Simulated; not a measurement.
# TaSiSe: from a guess to a relaxed structure, part 2 of 4

Where does this trial cell of TaSiSe go when cell and atoms are let free?

DFT PBE, scalar-relativistic, plane waves, PAW.

## Step 4: Coarse relaxation

File input.yaml:

```yaml
crystal:
  lattice:
    - [3.36179038, 0.0, 0.0]
    - [-1.68089519, 2.93333654, 0.0]
    - [0.0, 0.0, 18.0]
  atoms:
    - { symbol: Ta, position: [0.0, 0.0, 0.503] }
    - { symbol: Si, position: [0.66599999, 0.33199999, 0.58945523] }
    - { symbol: Se, position: [0.66599999, 0.33199999, 0.41054477] }
  periodic: [true, true, false]
basis:
  ecutwfc: 420
kpoints:
  mp_grid: { grid: [6, 6, 1] }
hamiltonian:
  xc: pbe
scf:
  occupations: { method: gaussian, width: 0.1 }
  lower_state_search: "off"
output:
  forces: true
  stress: true
  eigenvalues: true
relax:
  adjacent_minimum: "off"
  f_tol: 0.04
  max_steps: 70
  cell: { stress_2d_tol: 0.16 }
```

The run is started by

```bash
dft run input.yaml --threads 1 --pin off --max-ram 2560MiB --backend cpu --events-out ev --progress --plain --runs-dir out
```

The program printed:

```text
Warning: crystal.periodic: the lattice vector that does not repeat stood 0.000° off the slab's normal, 18.000 Å along it as the deck builds it. The run solves the slab on a vector along the normal, 30.241 Å long, with every atom where it was (on the deck's vector they left 14.78 Å outside them, and the widest stretch free of ions among them is 1.66 Å). A fractional position that the run reports is one of the run's cell, which starts as this one, and not of the deck's: it goes into a deck with that cell's vectors. The slab on that cell runs as it stands in a deck that lists each atom with its symbol and moment, types crystal.periodic and leaves out crystal.checkpoint, crystal.saddle_side, crystal.structure_sha256, crystal.space_group, crystal.setting, crystal.reduce_to_primitive, crystal.supercell, crystal.defects and each atom's wyckoff. Where those keys changed the vectors of the plane, lay the indices of each lattice_plane and lattice_line anew on these rows. Along the normal they count this vector already. An outside_sphere can name other atoms there (type this run's as sites). In the order of the run's atom list the slab is: crystal.lattice: [[3.36179038, 0.0, 0.0], [-1.68089519, 2.93333654, 0.0], [0.0, -0.0, 30.24077656]]; position: [0.0, 0.0, 0.2993970734195987]; position: [0.66599999, 0.33199999, 0.35085719835760726]; position: [0.66599999, 0.33199999, 0.24436561162171425];
Warning: RAYON_NUM_THREADS=1 ignored (pool sized by the plan → 1); use --threads N
crystal.periodic: the lattice vector that does not repeat stood 0.000° off the slab's normal, 18.000 Å along it as the deck builds it. The run solves the slab on a vector along the normal, 30.241 Å long, with every atom where it was (on the deck's vector they left 14.78 Å outside them, and the widest stretch free of ions among them is 1.66 Å). A fractional position that the run reports is one of the run's cell, which starts as this one, and not of the deck's: it goes into a deck with that cell's vectors. The slab on that cell runs as it stands in a deck that lists each atom with its symbol and moment, types crystal.periodic and leaves out crystal.checkpoint, crystal.saddle_side, crystal.structure_sha256, crystal.space_group, crystal.setting, crystal.reduce_to_primitive, crystal.supercell, crystal.defects and each atom's wyckoff. Where those keys changed the vectors of the plane, lay the indices of each lattice_plane and lattice_line anew on these rows. Along the normal they count this vector already. An outside_sphere can name other atoms there (type this run's as sites). In the order of the run's atom list the slab is: crystal.lattice: [[3.36179038, 0.0, 0.0], [-1.68089519, 2.93333654, 0.0], [0.0, -0.0, 30.24077656]]; position: [0.0, 0.0, 0.2993970734195987]; position: [0.66599999, 0.33199999, 0.35085719835760726]; position: [0.66599999, 0.33199999, 0.24436561162171425];
Engine: dft, aarch64-unknown-linux-gnu
Pseudopotentials: kind: paw
Pseudopotential: Ta, paw, valence charge 13, recommended cutoff 420 eV (normal), Ta.paw
Pseudopotential: Si, paw, valence charge 4, recommended cutoff 420 eV (normal), Si.paw
Pseudopotential: Se, paw, valence charge 16, recommended cutoff 420 eV (normal), Se.paw
Functional definition: PBE
  parameter kappa = 0.804
  parameter beta = 0.06672455060314922
  exchange = pbe_x(kappa = kappa, mu = beta*pi^2/3)
  correlation = pbe_c(beta = beta)
Crystal: 3 atoms, lattice volume = 298.212 Å³
Basis set: ecut = 420 eV, 5877 PW (Γ), exchange–correlation on 48×48×432 points (8 copies of the dense FFT grid, shifted against one another)
Bands: 21, of which v1, the nominal top of the filled ones, is band 17 counted from 1 (16 counted from 0)
Symmetry: 2 space group operations
Space group: Cm (ITA 8), of the structure as read, at distance tolerance 6.7e-5 Å
k-points: 13 of 36 (time reversal used)
Non-local potential: Ta, projectors of the file, l = 0: 3, l = 1: 2, l = 2: 2, l = 3: 1
Non-local potential: Si, projectors of the file, l = 0: 2, l = 1: 2, l = 2: 2
Non-local potential: Se, projectors of the file, l = 0: 2, l = 1: 2, l = 2: 3, l = 3: 1
PAW form: soft (Blöchl's): semilocal exchange-correlation on the pseudo side does not see the compensation charge
PAW one-centre angular grid: Ta, 590 points (default); XC on 64 Gauss nodes
PAW one-centre angular grid: Si, 110 points (default); XC on 64 Gauss nodes
PAW one-centre angular grid: Se, 590 points (default); XC on 64 Gauss nodes
Initial density: superposition of atomic densities (neutral atoms: chi_scale 0, normalization atom), corrected by the library's trained network
Initial wavefunctions: pseudopotential atomic-orbital guess
Functional: x = pbe(κ = 0.804, μ = 0.2195149727645171), c = pbe(β = 0.06672455060314922)
SCF iter   1: F=—  HF=-16036.676079 eV  |F-HF|=—  |Δ(HF+E_count)|=         —  Δρ=4.56e-3  dr2=9.49e-1  ethr=1.77e-3  ⟨swp⟩=12.4  Hψ=2061  notcnv=0
preconditioner: auto → LDOS  [metal: Δε(μ)=0.029 eV  Ē_g=7.409 eV  σ=0.100 eV  W_gap=0.16  n_scr=18 (ndim 8)  ℏωp=8.3 eV  f_vac=0.759  D(μ)=6.97/eV (n_scr^D=18)  β→1.0]
SCF iter   2: F=—  HF=-16036.646357 eV  |F-HF|=—  |Δ(HF+E_count)|=   2.97e-2  Δρ=3.29e-3  dr2=2.35e-1  ethr=1.77e-3  ⟨swp⟩=2.5  Hψ=435  notcnv=0
SCF iter   3: F=—  HF=-16036.637862 eV  |F-HF|=—  |Δ(HF+E_count)|=   8.49e-3  Δρ=2.17e-3  dr2=1.89e-1  ethr=7.13e-4  ⟨swp⟩=2.4  Hψ=376  notcnv=0
SCF iter   4: F=—  HF=-16036.628460 eV  |F-HF|=—  |Δ(HF+E_count)|=   9.40e-3  Δρ=7.14e-4  dr2=7.40e-3  ethr=5.73e-4  ⟨swp⟩=2.1  Hψ=302  notcnv=0
SCF iter   5: F=—  HF=-16036.629431 eV  |F-HF|=—  |Δ(HF+E_count)|=   9.72e-4  Δρ=2.29e-4  dr2=6.40e-4  ethr=2.24e-5  ⟨swp⟩=3.0  Hψ=464  notcnv=0
SCF iter   6: F=—  HF=-16036.629414 eV  |F-HF|=—  |Δ(HF+E_count)|=   1.70e-5  Δρ=9.07e-5  dr2=8.56e-5  ethr=1.94e-6  ⟨swp⟩=3.2  Hψ=502  notcnv=0
SCF iter   7: F=—  HF=-16036.629401 eV  |F-HF|=—  |Δ(HF+E_count)|=   1.30e-5  Δρ=5.28e-5  dr2=6.56e-5  ethr=2.59e-7  ⟨swp⟩=3.5  Hψ=561  notcnv=0
SCF iter   8: F=—  HF=-16036.629398 eV  |F-HF|=—  |Δ(HF+E_count)|=   3.61e-6  Δρ=1.85e-5  dr2=5.89e-6  ethr=1.99e-7  ⟨swp⟩=2.1  Hψ=332  notcnv=0
SCF iter   9: F=—  HF=-16036.629397 eV  |F-HF|=—  |Δ(HF+E_count)|=   2.18e-7  Δρ=6.15e-6  dr2=2.89e-7  ethr=1.78e-8  ⟨swp⟩=2.7  Hψ=431  notcnv=0
SCF iter  10: F=-16036.629398 eV  HF=-16036.629398 eV  |F-HF|=7.62e-8  |Δ(HF+E_count)|=   1.21e-7  Δρ=3.50e-6  dr2=8.67e-8  ethr=3.03e-10  ⟨swp⟩=13.3  Hψ=1705  notcnv=0
SCF 1 converged in 10 iterations: F = -16036.629398 eV  dr2 = 8.67e-8
relax step   1: F+E_penalty+E_count = -16036.62939768 eV  Δ(F+E_penalty+E_count) = +0.000e0 eV  max|allowed force component| = 1.411e0 eV/Å  Δτ_max = 0.0000 Å  P = +3.325 N/m  Ω = 298.212 Å³  fix = [c, alpha, beta]  reactions: c +0.000 N/m; alpha +0.000 N/m/rad  (10 SCF iters, dr2 threshold 1.00e-7 eV, accepted)
Crystal: 3 atoms, lattice volume = 295.790 Å³
Basis set: ecut = 420 eV, 5837 PW (Γ), exchange–correlation on 48×48×432 points (8 copies of the dense FFT grid, shifted against one another)
Initial density: handed on by an earlier stage of this run
Initial wavefunctions: those handed on with the density
SCF iter   1: F=—  HF=-16036.949743 eV  |F-HF|=—  |Δ(HF+E_count)|=         —  Δρ=1.06e-2  dr2=1.83e0  ethr=3.10e-3  ⟨swp⟩=12.5  Hψ=1761  notcnv=0
preconditioner: auto → LDOS  [metal: Δε(μ)=0.004 eV  Ē_g=6.981 eV  σ=0.100 eV  W_gap=0.02  n_scr=18 (ndim 8)  ℏωp=8.4 eV  f_vac=0.745  D(μ)=4.02/eV (n_scr^D=14)  β→1.0]
SCF iter   2: F=—  HF=-16036.869092 eV  |F-HF|=—  |Δ(HF+E_count)|=   8.07e-2  Δρ=7.37e-3  dr2=1.19e0  ethr=3.10e-3  ⟨swp⟩=3.3  Hψ=527  notcnv=0
SCF iter   3: F=—  HF=-16036.787424 eV  |F-HF|=—  |Δ(HF+E_count)|=   8.17e-2  Δρ=2.63e-3  dr2=5.64e-2  ethr=3.10e-3  ⟨swp⟩=2.9  Hψ=419  notcnv=0
SCF iter   4: F=—  HF=-16036.790403 eV  |F-HF|=—  |Δ(HF+E_count)|=   2.98e-3  Δρ=1.27e-3  dr2=4.51e-2  ethr=1.71e-4  ⟨swp⟩=3.0  Hψ=589  notcnv=0
SCF iter   5: F=—  HF=-16036.789023 eV  |F-HF|=—  |Δ(HF+E_count)|=   1.38e-3  Δρ=5.33e-4  dr2=6.79e-3  ethr=1.37e-4  ⟨swp⟩=1.5  Hψ=303  notcnv=0
SCF iter   6: F=—  HF=-16036.788763 eV  |F-HF|=—  |Δ(HF+E_count)|=   2.60e-4  Δρ=1.32e-4  dr2=2.97e-4  ethr=2.06e-5  ⟨swp⟩=2.2  Hψ=391  notcnv=0
SCF iter   7: F=—  HF=-16036.788746 eV  |F-HF|=—  |Δ(HF+E_count)|=   1.67e-5  Δρ=2.11e-5  dr2=4.52e-6  ethr=9.00e-7  ⟨swp⟩=3.2  Hψ=484  notcnv=0
SCF iter   8: F=-16036.788748 eV  HF=-16036.788748 eV  |F-HF|=2.42e-8  |Δ(HF+E_count)|=   1.68e-6  Δρ=4.09e-6  dr2=1.53e-7  ethr=9.09e-10  ⟨swp⟩=12.8  Hψ=2170  notcnv=0
SCF 2 converged in 8 iterations: F = -16036.788748 eV  dr2 = 1.53e-7
relax step   2: F+E_penalty+E_count = -16036.78874786 eV  Δ(F+E_penalty+E_count) = -1.594e-1 eV  max|allowed force component| = 1.476e0 eV/Å  Δτ_max = 0.1946 Å  P = -2.735 N/m  Ω = 295.790 Å³  energy of the carried Pulay correction = +9.527e-5 eV  fix = [c, alpha, beta]  reactions: c -0.000 N/m; alpha +0.000 N/m/rad  (8 SCF iters, dr2 threshold 3.00e-7 eV, accepted)
Crystal: 3 atoms, lattice volume = 287.439 Å³
Basis set: ecut = 420 eV, 5729 PW (Γ), exchange–correlation on 48×48×432 points (8 copies of the dense FFT grid, shifted against one another)
iter 1 solved again at ethr=2.50e-4 eV; its pass at ethr=3.10e-3 eV (dr2=8.24e-2 eV) is discarded
SCF iter   1: F=—  HF=-16036.923598 eV  |F-HF|=—  |Δ(HF+E_count)|=         —  Δρ=3.47e-3  dr2=8.21e-2  ethr=2.50e-4  ⟨swp⟩=1.8  Hψ=2327  notcnv=0
preconditioner: auto → LDOS  [metal: Δε(μ)=0.047 eV  Ē_g=7.060 eV  σ=0.100 eV  W_gap=0.25  n_scr=18 (ndim 8)  ℏωp=8.5 eV  f_vac=0.746  D(μ)=3.27/eV (n_scr^D=12)  β→1.0]
SCF iter   2: F=—  HF=-16036.920063 eV  |F-HF|=—  |Δ(HF+E_count)|=   3.53e-3  Δρ=2.56e-3  dr2=4.68e-2  ethr=2.49e-4  ⟨swp⟩=3.4  Hψ=542  notcnv=0
SCF iter   3: F=—  HF=-16036.912157 eV  |F-HF|=—  |Δ(HF+E_count)|=   7.91e-3  Δρ=5.73e-4  dr2=1.02e-2  ethr=1.42e-4  ⟨swp⟩=2.6  Hψ=494  notcnv=0
SCF iter   4: F=—  HF=-16036.911521 eV  |F-HF|=—  |Δ(HF+E_count)|=   6.36e-4  Δρ=3.35e-4  dr2=1.69e-3  ethr=3.11e-5  ⟨swp⟩=2.4  Hψ=391  notcnv=0
SCF iter   5: F=—  HF=-16036.911389 eV  |F-HF|=—  |Δ(HF+E_count)|=   1.31e-4  Δρ=1.08e-4  dr2=3.66e-4  ethr=5.13e-6  ⟨swp⟩=2.5  Hψ=394  notcnv=0
SCF iter   6: F=—  HF=-16036.911382 eV  |F-HF|=—  |Δ(HF+E_count)|=   7.11e-6  Δρ=2.90e-5  dr2=1.44e-5  ethr=1.11e-6  ⟨swp⟩=2.1  Hψ=357  notcnv=0
SCF iter   7: F=—  HF=-16036.911379 eV  |F-HF|=—  |Δ(HF+E_count)|=   2.96e-6  Δρ=1.25e-5  dr2=7.33e-7  ethr=4.36e-8  ⟨swp⟩=3.5  Hψ=508  notcnv=0
SCF iter   8: F=-16036.911380 eV  HF=-16036.911380 eV  |F-HF|=6.42e-8  |Δ(HF+E_count)|=   8.48e-7  Δρ=4.22e-6  dr2=2.29e-7  ethr=9.09e-10  ⟨swp⟩=13.5  Hψ=1794  notcnv=0
SCF 3 converged in 8 iterations: F = -16036.911380 eV  dr2 = 2.29e-7
relax step   3: F+E_penalty+E_count = -16036.91138002 eV  Δ(F+E_penalty+E_count) = -1.226e-1 eV  max|allowed force component| = 1.117e0 eV/Å  Δτ_max = 0.0467 Å  P = -2.209 N/m  Ω = 287.439 Å³  energy of the carried Pulay correction = +4.298e-4 eV  fix = [c, alpha, beta]  reactions: c -0.000 N/m; alpha -0.000 N/m/rad  (8 SCF iters, dr2 threshold 3.00e-7 eV, accepted)
[... 15 lines left out ...]
relax step   4: F+E_penalty+E_count = -16037.11229347 eV  Δ(F+E_penalty+E_count) = -2.009e-1 eV  max|allowed force component| = 1.518e0 eV/Å  Δτ_max = 0.1950 Å  P = -0.508 N/m  Ω = 265.542 Å³  energy of the carried Pulay correction = +1.354e-3 eV  fix = [c, alpha, beta]  reactions: c -0.000 N/m; alpha -0.000 N/m/rad  (10 SCF iters, dr2 threshold 3.00e-7 eV, accepted)
[... 14 lines left out ...]
relax step   5: F+E_penalty+E_count = -16037.16694741 eV  Δ(F+E_penalty+E_count) = -5.465e-2 eV  max|allowed force component| = 3.015e-1 eV/Å  Δτ_max = 0.0514 Å  P = -0.155 N/m  Ω = 263.167 Å³  energy of the carried Pulay correction = +1.459e-3 eV  fix = [c, alpha, beta]  reactions: c +0.000 N/m; alpha +0.000 N/m/rad  (9 SCF iters, dr2 threshold 3.00e-7 eV, accepted)
[... 13 lines left out ...]
relax step   6: F+E_penalty+E_count = -16037.17768450 eV  Δ(F+E_penalty+E_count) = -1.074e-2 eV  max|allowed force component| = 8.934e-2 eV/Å  Δτ_max = 0.0461 Å  P = +0.753 N/m  Ω = 257.661 Å³  energy of the carried Pulay correction = +1.705e-3 eV  fix = [c, alpha, beta]  reactions: c +0.000 N/m; alpha -0.000 N/m/rad  (8 SCF iters, dr2 threshold 3.00e-7 eV, accepted)
[... 12 lines left out ...]
relax step   7: F+E_penalty+E_count = -16037.17932000 eV  Δ(F+E_penalty+E_count) = -1.636e-3 eV  max|allowed force component| = 1.741e-2 eV/Å  Δτ_max = 0.0096 Å  P = -0.041 N/m  Ω = 259.837 Å³  energy of the carried Pulay correction = +1.607e-3 eV  fix = [c, alpha, beta]  reactions: c +0.000 N/m; alpha +0.000 N/m/rad  (7 SCF iters, dr2 threshold 3.00e-7 eV, accepted)
Initial wavefunctions: pseudopotential atomic-orbital guess (no wavefunctions were taken with the density)
iter 1 solved again at ethr=2.31e-7 eV; its pass at ethr=3.10e-3 eV (dr2=7.62e-5 eV) is discarded
SCF iter   1: F=—  HF=-16037.178502 eV  |F-HF|=—  |Δ(HF+E_count)|=         —  Δρ=4.76e-5  dr2=7.10e-7  ethr=2.31e-7  ⟨swp⟩=6.7  Hψ=3383  notcnv=0
preconditioner: auto → LDOS  [insulator: Δε(μ)=0.256 eV  Ē_g=7.388 eV  σ=0.100 eV  W_gap=0.81  n_scr=18 (ndim 8)  ℏωp=8.9 eV  f_vac=0.734  D(μ)=2.36/eV (n_scr^D=12)  ε∞_Penn≈2.5  β→1.0]
SCF iter   2: F=—  HF=-16037.178505 eV  |F-HF|=—  |Δ(HF+E_count)|=   3.24e-6  Δρ=6.20e-6  dr2=4.06e-7  ethr=2.15e-9  ⟨swp⟩=3.5  Hψ=634  notcnv=0
SCF iter   3: F=—  HF=-16037.178505 eV  |F-HF|=—  |Δ(HF+E_count)|=   1.73e-7  Δρ=4.67e-6  dr2=2.41e-7  ethr=1.23e-9  ⟨swp⟩=3.0  Hψ=574  notcnv=0
SCF iter   4: F=—  HF=-16037.178505 eV  |F-HF|=—  |Δ(HF+E_count)|=   1.63e-8  Δρ=1.17e-6  dr2=5.35e-9  ethr=7.31e-10  ⟨swp⟩=2.5  Hψ=376  notcnv=0
SCF iter   5: F=—  HF=-16037.178505 eV  |F-HF|=—  |Δ(HF+E_count)|=   2.90e-9  Δρ=4.78e-7  dr2=1.53e-9  ethr=1.62e-11  ⟨swp⟩=3.8  Hψ=616  notcnv=0
SCF iter   6: F=—  HF=-16037.178505 eV  |F-HF|=—  |Δ(HF+E_count)|=   1.68e-9  Δρ=2.65e-7  dr2=8.46e-10  ethr=4.63e-12  ⟨swp⟩=3.5  Hψ=496  notcnv=0
SCF iter   7: F=—  HF=-16037.178505 eV  |F-HF|=—  |Δ(HF+E_count)|=   1.12e-9  Δρ=1.34e-7  dr2=2.44e-10  ethr=2.56e-12  ⟨swp⟩=2.5  Hψ=370  notcnv=0
SCF iter   8: F=-16037.178505 eV  HF=-16037.178505 eV  |F-HF|=2.31e-10  |Δ(HF+E_count)|=  7.11e-10  Δρ=5.23e-8  dr2=3.47e-11  ethr=1.00e-12  ⟨swp⟩=11.2  Hψ=1420  notcnv=0
SCF 8 converged in 8 iterations: F = -16037.178505 eV  dr2 = 3.47e-11
relax step   8: F+E_penalty+E_count = -16037.17850519 eV  Δ(F+E_penalty+E_count) = +8.148e-4 eV  max|allowed force component| = 1.698e-2 eV/Å  Δτ_max = 0.0000 Å  P = -0.056 N/m  Ω = 259.837 Å³  fix = [c, alpha, beta]  reactions: c -0.000 N/m; alpha +0.000 N/m/rad  stress off target by 1.01e-1 N/m on what of the cell is left free  SCF on the basis re-selected at this cell (its energy is not comparable with the rows above)  (8 SCF iters)
basis re-selected at this cell: Δ(F+E_penalty+E_count) = +8.148e-4 eV, ΔP = -0.015 N/m vs the last step (what re-selecting the basis moved, of the pressure what is left beyond the Pulay correction that the steps carried, after the strain that the cell walked since its last selection, with what the two solves' SCF thresholds leave and, on support functions, any second-order correction that the steps lacked; it is no measure of the basis error at this ecutwfc). This SCF's stress stands 1.01e-1 N/m from its target on what of the cell is left free (relax.cell.stress_2d_tol is 1.60e-1 N/m) and its largest allowed force component is 1.70e-2 eV/Å (relax.f_tol is 4.00e-2 eV/Å): within both
SCF converged after 8 iterations
Free energy (F): -16037.178505 eV
Harris-Foulkes:  -16037.178505 eV  (|F-HF|=2.31e-10)
Internal energy: -16037.166683 eV  (E = F + TS)
E sigma→0 (E₀):  -16037.172594 eV
Entropy (-TS):   -0.011822 eV (-3.941 meV/atom)
Fermi energy:    -5.196104 eV
--- Per-component energies (eV) ---
  E_band       = -1054.897614
  E_kinetic    = 522.901952
  E_local      = -71435.808038  (includes V_loc(G=0)·N_el)
  E_nonlocal   = -555.266049
  E_hartree    = 35328.719354
  E_xc         = -377.334823
  E_vxc        = -348.162099  (∫ρ·V_xc dr)
  E_paw        = -10819.991951  (= ΣΔE_a)
  E_vpaw       = 103.997744  (= ΣTr[D̂ρ^β])
  E_aug_tail   = -0.000428  (compensation charges beyond the density's cutoff)
  E_ewald      = 31299.613299
  E_smearing   = -0.011822  (= −TS)
  E_closure    = 0.000000  (closes the sum)
  Σ components = -16037.178505   (vs F -16037.178505, Δ=0.00e0)
--- Forces (eV/Å), atoms counted from 1 ---
  atom   1  Ta     0.00000000    -0.00635079    -0.00652319
  atom   2  Si    -0.00000000     0.00025585    -0.01046061
  atom   3  Se     0.00000000     0.00609498     0.01698528
  max |Σ_I F_I| component: 1.48e-6 eV/Å
--- 2D stress c σ (N/m, compression-positive) ---
       -0.009985      -0.000000       0.000000
       -0.000000      -0.101464      -0.000000
        0.000000      -0.000000      -0.000000
  P = ½ c Tr σ = -0.0557 N/m
--- Band table (eV; the first three rows and the last of 13) ---
  k-point 0: bands = ["-72.8511", "-52.7003", "-52.7001", "-52.6607", "-52.6604", "-52.6467", "-39.4347", "-39.1630", "-39.1602", "-19.6871", "-14.6724", "-10.9174", "-7.0950", "-5.8808", "-5.8561", "-5.7410", "-3.8422", "-3.8117", "-1.2123 (-1.2123°)", "-1.1881", "-0.6640"]
  k-point 1: bands = ["-72.8438", "-52.7003", "-52.6983", "-52.6614", "-52.6606", "-52.6458", "-39.4125", "-39.2873", "-39.1889", "-19.2919", "-14.1818", "-10.3044", "-7.6330", "-6.7679", "-5.7811", "-5.5696", "-4.6856", "-4.0004", "-2.1351", "-1.1268", "-0.5618"]
  k-point 2: bands = ["-72.8293", "-52.7004", "-52.6947", "-52.6628", "-52.6611", "-52.6439", "-39.5304", "-39.3657", "-39.2456", "-18.3323", "-12.8502", "-9.8806", "-9.1407", "-7.3165", "-6.3446", "-6.3253", "-5.4292", "-3.2278", "-2.5953", "-1.1493", "-1.0609"]
  k-point 12: bands = ["-72.8217", "-52.6991", "-52.6941", "-52.6630", "-52.6618", "-52.6430", "-39.5875", "-39.3439", "-39.3398", "-17.7117", "-11.7203", "-10.4395", "-8.7576", "-8.2317", "-7.5163", "-6.5119", "-5.2581", "-4.2722", "-2.3004", "-1.5216", "-0.3337"]
  ° read free of the cell's end (the report's vacuum.weakly_bound_levels)
--- Relaxed structure (7 steps of the walk, 7 accepted, 1 SCFs on fresh bases) ---
  F+E_penalty+E_count = -16037.17850519 eV   max|allowed force component| = 1.698e-2 eV/Å   (the final SCF, on the basis selected at the relaxed cell)
  cell:  # Å, volume = 259.8370 Å³
    - [3.1467617389026965, 0.0, 1.2772479669031809e-113]
    - [-1.5733808694513483, 2.7305124633291995, -7.827641632554557e-114]
    - [1.14894047554605e-112, -1.4859907519397394e-113, 30.24077656]
  atoms:
    - { symbol: Ta, position: [-0.0013097269405957406, -0.0026194538811914444, 0.29493902275203976] }
    - { symbol: Si, position: [0.6679661672552266, 0.33593233451045346, 0.3645564786909035] }
    - { symbol: Se, position: [0.6653435496853688, 0.3306870993707379, 0.2351243819559768] }
```

Run time: 64 s. Hardware: 1 thread of Arm Neoverse V2, shared host; peak memory 0.48 GiB.

The steps of the relaxation:

```
step  energy from step 1 (eV/cell)  largest force component (eV/Å)  area (Å²)
   1                        0.0000                          1.4110      9.861
   2                       -0.1594                          1.4758      9.781
   3                       -0.2820                          1.1172      9.505
   4                       -0.4829                          1.5182      8.781
   5                       -0.5375                          0.3015      8.702
   6                       -0.5483                          0.0893      8.520
   7                       -0.5499                          0.0174      8.592
   8                       -0.5491                          0.0170      8.592
```

Step 1 is the start. The plane-wave basis is chosen anew at step 8, where the geometry repeats and the energy can jump. The program itself set the box along c to 30.2 Å, to cut off the images.

|  | before | after |
| --- | --- | --- |
| a (Å) | 3.362 | 3.147 |
| b (Å) | 3.381 | 3.151 |
| γ (°) | 119.8 | 120.0 |
| area (Å²/atom) | 3.29 | 2.86 |
| thickness between outermost nuclei (Å) | 3.22 | 3.91 |
| shortest distance (Å) | 2.489 | 2.564 |
| layer group | cm11 (No. 13) | cm11 (No. 13) |

## Step 5: Spin check on a coarse mesh

File input.yaml:

```yaml
crystal:
  lattice:
    - [3.1467617389, 0.0, 0.0]
    - [-1.5733808695, 2.7305124633, 0.0]
    - [0.0, 0.0, 30.24077656]
  atoms:
    - { symbol: Ta, position: [-0.0013097269, -0.0026194539, 0.2949390228], spin: 1.0 }
    - { symbol: Si, position: [0.6679661673, 0.3359323345, 0.3645564787] }
    - { symbol: Se, position: [0.6653435497, 0.3306870994, 0.235124382] }
  periodic: [true, true, false]
basis:
  ecutwfc: 420
kpoints:
  mp_grid: { grid: [6, 6, 1] }
hamiltonian:
  xc: pbe
scf:
  occupations: { method: gaussian, width: 0.1 }
  lower_state_search: "off"
output:
  forces: true
  stress: true
  eigenvalues: true
  populations: true
magnetization:
  spin_polarized: true
```

The run is started by

```bash
dft run input.yaml --threads 1 --pin off --max-ram 2560MiB --backend cpu --events-out ev --progress --plain --runs-dir out
```

The program printed, shortened:

```text
[...]
SCF converged after 20 iterations
Magnetization: 0.0523 μB (16.5261 up, 16.4739 down)
Absolute magnetization: 0.0534 μB (∫|ρ↑−ρ↓|, with the PAW one-centre terms)
Spin contamination: 0.0001 ħ² per cell (⟨S²⟩ above its minimum at these occupations)
Per-site moments (μB) at R_I (Å): [(0.006319392839826727, 1.0577799537659933), (0.022952099474898, 1.1442098121915696), (-0.00015682357690040885, 1.0577799537659933)]
[...]
        0.000000      -0.101509       0.000000
        0.000000       0.000000       0.000000
  P = ½ c Tr σ = -0.0561 N/m
--- Band table (eV; the first three rows and the last of 26) ---
[... band rows left out ...]
[...]
  ° read free of the cell's end (the report's vacuum.weakly_bound_levels)
--- Löwdin populations: 3 sites ---
  site symbol       q [e]    m [muB]
     0     Ta     12.7142     0.0110
     1     Si      4.0604     0.0401
     2     Se     16.0216     0.0003
  spilling = 0.006176 (of n_electrons = 33.000000)
```

It took 30 s on 1 thread of Arm Neoverse V2, shared host; peak memory 0.52 GiB.

Per atom:

```csv
atom,Löwdin electrons
Ta1,12.71
Si2,4.06
Se3,16.02
```

The Löwdin counts miss 0.20 of the 33 electrons, which the atomic orbitals do not span, so they are no charges.

The same cell is solved with trial moments on Ta. The largest site moment that stays is 0.02 μB and the cell's total 0.05 μB. The workflow keeps spin only above 0.25 μB on a site, so the next run goes without spin.

[end of part 2 of 4]
